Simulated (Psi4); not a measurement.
**GaF (SMILES [F][Ga]) at CCSD(T)/aug-pcseg-2 (sweep point 3)**

Aim: the energy change on altering one bond length of GaF at CCSD(T)/aug-pcseg-2 (sweep point 3), from 2 runs. 

Program for the calculation: Psi4 1.11.

**1. The molecule**

The species is GaF (2 atoms), meant as a singlet with charge 0. As SMILES, `[F][Ga]`. Geometry: relaxed at PBE0-D4/def2-TZVP.

Bond lengths: F1–Ga2 1.787 Å.

**2. The energy at CCSD(T)/aug-pcseg-2 (sweep point 3)**

File calc.inp:

```
memory 1600 MB

molecule {
  0 1
  F      0.00000000     0.00000000     0.01190527
  Ga     0.00000000     0.00000000     3.38799548
  units au
  symmetry c1
}

set {
  basis aug-pcseg-2
  reference rhf
  puream true
  scf_type pk
  num_frozen_docc 10
}

E, wfn = energy('ccsd(t)', return_wfn=True)
```

Command:

```console
$ psi4 -i calc.inp -o calc.out -n 1
```

calc.out:

```text
[...]
  Running in c1 symmetry.
[...]
  Nuclear repulsion =   82.639971874448236
[...]
  Multiplicity = 1
[...]
  Nalpha       = 20
  Nbeta        = 20
[...]
    Number of basis functions: 105
[...]
   @RHF iter   1: -2021.91648849877606   -4.05059e+00   1.76541e-02 DIIS/ADIIS
[...]
   @RHF iter  11: -2022.79461209551437   -2.27374e-12   2.85492e-09 DIIS
[...]
    Orbital Energies [Eh]
    ---------------------
    Doubly Occupied:
       1A   -378.692578     2A    -48.077195     3A    -42.404327
       4A    -42.404327     5A    -42.402618     6A    -26.210246
       7A     -6.384870     8A     -4.477709     9A     -4.477709
      10A     -4.472426    11A     -1.499141    12A     -1.195208
      13A     -1.195208    14A     -1.190027    15A     -1.190027
      16A     -1.185861    17A     -0.635245    18A     -0.579766
      19A     -0.579766    20A     -0.368036
[...]
  @RHF Final Energy: -2022.79461209551437
   => Energetics <=
    Nuclear Repulsion Energy =             82.6399718744482357
    One-Electron Energy =               -2991.6245895654992637
    Two-Electron Energy =                 886.1900055955366042
    Total Energy =                      -2022.7946120955143670
[...]
 Multipole Moments:
 ------------------------------------------------------------------------------------
     Multipole            Electronic (a.u.)      Nuclear  (a.u.)        Total (a.u.)
 ------------------------------------------------------------------------------------
 L = 1.  Multiply by 2.5417464519 to convert [e a0] to [Debye]
 Dipole X            :         -0.0000000            0.0000000           -0.0000000
 Dipole Y            :         -0.0000000            0.0000000           -0.0000000
 Dipole Z            :          2.1185083           -1.2049111            0.9135972
 Magnitude           :                                                    0.9135972
[...]
      * MP2 total energy                      = -2023.176853569099876
[...]
      * CCSD total energy                     = -2023.181975979349090
[...]
      * CCSD(T) total energy                  = -2023.198215290547296
[...]
```

Run time: 59 s. Hardware: 1 thread of Intel Xeon at 2.70GHz, shared host; peak memory 0.97 GiB.

**3. The distorted shape**

File job.in:

```
memory 1600 MB

molecule geom {
  F      0.00000000     0.00000000    -2.68898579
  Ga     0.00000000     0.00000000     3.38799548
  units au
  symmetry c1
}

set globals {
  basis aug-pcseg-2
  puream true
  scf_type pk
  num_frozen_docc 10
}

e, wfn = energy('ccsd(t)', return_wfn=True)
```

Command:

```console
$ psi4 -n 1 job.in job.out
```

job.out:

```text
[...]
  Running in c1 symmetry.
[...]
  Nuclear repulsion =   45.910952758292773
[...]
  Multiplicity = 1
[...]
  Nalpha       = 20
  Nbeta        = 20
[...]
    Number of basis functions: 105
[...]
   @RHF iter   1: -2021.84227775177669   -4.51656e+00   1.70806e-02 DIIS/ADIIS
[...]
   @RHF iter  11: -2022.65770869568087   -2.25100e-11   8.82915e-09 DIIS
[...]
    Orbital Energies [Eh]
    ---------------------
    Doubly Occupied:
       1A   -378.815015     2A    -48.198216     3A    -42.524264
       4A    -42.524264     5A    -42.524156     6A    -26.020917
       7A     -6.503139     8A     -4.592506     9A     -4.592506
      10A     -4.591176    11A     -1.308194    12A     -1.308194
      13A     -1.306969    14A     -1.306969    15A     -1.306576
      16A     -1.268558    17A     -0.518842    18A     -0.376444
      19A     -0.376444    20A     -0.366955
[...]
  @RHF Final Energy: -2022.65770869568087
   => Energetics <=
    Nuclear Repulsion Energy =             45.9109527582927726
    One-Electron Energy =               -2916.4767149090776002
    Two-Electron Energy =                 847.9080534551042092
    Total Energy =                      -2022.6577086956806397
[...]
 Multipole Moments:
 ------------------------------------------------------------------------------------
     Multipole            Electronic (a.u.)      Nuclear  (a.u.)        Total (a.u.)
 ------------------------------------------------------------------------------------
 L = 1.  Multiply by 2.5417464519 to convert [e a0] to [Debye]
 Dipole X            :         -0.0000000            0.0000000           -0.0000000
 Dipole Y            :          0.0000000            0.0000000            0.0000000
 Dipole Z            :          7.1408843           -2.1688467            4.9720376
 Magnitude           :                                                    4.9720376
[...]
      * MP2 total energy                      = -2023.038807013875612
[...]
      * CCSD total energy                     = -2023.043041976750146
[...]
      * CCSD(T) total energy                  = -2023.060830370345911
[...]
```

Run time: 78 s. Hardware: 1 thread of Intel Xeon at 2.70GHz, shared host; peak memory 0.97 GiB.

**4. What came out**

Level: CCSD(T)/aug-pcseg-2 (sweep point 3), 10 core orbitals frozen.

```
                                                          quantity           value
                                         first shape: total energy  -2023.19822 Eh
                  first shape: HOMO energy (Hartree–Fock orbitals)       -10.01 eV
                  first shape: LUMO energy (Hartree–Fock orbitals)         0.44 eV
                first shape: HOMO–LUMO gap (Hartree–Fock orbitals)        10.45 eV
         first shape: correlation energy (10 core orbitals frozen)      -403.6 mEh
                                       first shape: (T) correction      -16.24 mEh
                                        first shape: T1 diagnostic           0.016
                                     distorted shape: total energy  -2023.06083 Eh
              distorted shape: HOMO energy (Hartree–Fock orbitals)        -9.99 eV
              distorted shape: LUMO energy (Hartree–Fock orbitals)        -1.12 eV
            distorted shape: HOMO–LUMO gap (Hartree–Fock orbitals)         8.87 eV
     distorted shape: correlation energy (10 core orbitals frozen)      -403.1 mEh
                                   distorted shape: (T) correction      -17.79 mEh
                                    distorted shape: T1 diagnostic           0.028
energy change with the F1–Ga2 bond stretched from 1.787 to 3.216 Å        3.738 eV
```

In words: With the F1–Ga2 bond stretched from 1.787 to 3.216 Å the energy rises by 3.74 eV (361 kJ/mol). The first shape isn't relaxed at this level, so the change isn't measured from a minimum. The triples (first shape) make up 4.0 % of the correlation energy. The T1 diagnostic (distorted shape) of 0.028 is above the customary mark for such species, so a single reference may not serve. The triples (distorted shape) make up 4.4 % of the correlation energy.
